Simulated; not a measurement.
# GaH₂ (doublet): trial inputs and their diagnosis at scale of all distances = 1.738

2 inputs are run for GaH₂ (doublet) as typed; the log has to tell whether the result can be used and what must change.

Method: the settings change from run to run; program: unnamed code, Gaussian basis.

18 further runs of the same task are left out: 1 for a known fault of the program, 14 that didn't finish, 3 set aside as unsound or not needed.

**1. The system**

The geometry derives from a PBE0/def2-TZVP stationary point (not a proven minimum). All distances are scaled together. No spin-orbit coupling is included. The filled d shell of Ga may be among the frozen orbitals whatever the setting's name suggests; the logs give the count.

3 atoms, charge 0, spin multiplicity 2.

Atoms are counted from 1 here; the program's logs count them from 0.

No contacts short enough for the rule that draws bonds.

**2. Attempt 1**

in.yaml

```yaml
crystal:
  periodic: [false, false, false]
  atoms:
    - {symbol: Ga, position_ang: [0.000000, -0.038635, 0.000000]}
    - {symbol: H, position_ang: [0.000000, 1.336252, -2.403849]}
    - {symbol: H, position_ang: [0.000000, 1.336252, 2.403849]}
basis:
  gaussian: {orbitals: aug-cc-pVDZ}
magnetization: {spin_polarized: false, initial_magnetization: 1}
hamiltonian: {xc: r2scan}
correlation: {active_space: {window: {electrons: 3, orbitals: 3}}}
accuracy: high
```

Started as:

```
> dft run in.yaml --threads 1 --pin off --events-out ev --progress --plain --max-ram 2393MiB
```

Output:

```text
Error: invalid value for `correlation.active_space`: it starts from restricted Hartree–Fock orbitals; set hamiltonian.xc: hf without magnetization.spin_polarized
```

Run time: 0.03 s. Hardware: 1 thread of Arm Neoverse V2, shared host.

Diagnosis: The run was refused. An active space is asked on a functional's orbitals. Cure: start from Hartree-Fock.

**3. Attempt 2**

in.yaml

```yaml
crystal:
  periodic: [false, false, false]
  atoms:
    - {symbol: Ga, position_ang: [0.000000, -0.038635, 0.000000]}
    - {symbol: H, position_ang: [0.000000, 1.336252, -2.403849]}
    - {symbol: H, position_ang: [0.000000, 1.336252, 2.403849]}
basis:
  gaussian: {orbitals: aug-cc-pVDZ}
correlation: {method: fic_mrcisd_q, electrons: outside_noble_gas, active_space: {window: {electrons: 3, orbitals: 3}}}
magnetization: {spin_polarized: true, initial_magnetization: 1}
```

Launched as before.

Output:

```text
Error: invalid value for `correlation.active_space`: it starts from restricted Hartree–Fock orbitals; set hamiltonian.xc: hf without magnetization.spin_polarized
```

Run time: 0.03 s. Hardware: 1 thread of Arm Neoverse V2, shared host.

What is wrong: The run was refused. An active space is asked on unrestricted orbitals. To mend it, drop spin_polarized: true.

**4. Summary**

```
attempt                      level    ended                                                cause    time
      1    CASSCF(3,3)/aug-cc-pVDZ  refused  an active space is asked on a functional's orbitals  0.03 s
      2  MRCISD+Q(3,3)/aug-cc-pVDZ  refused    an active space is asked on unrestricted orbitals  0.03 s
```

2 refused.
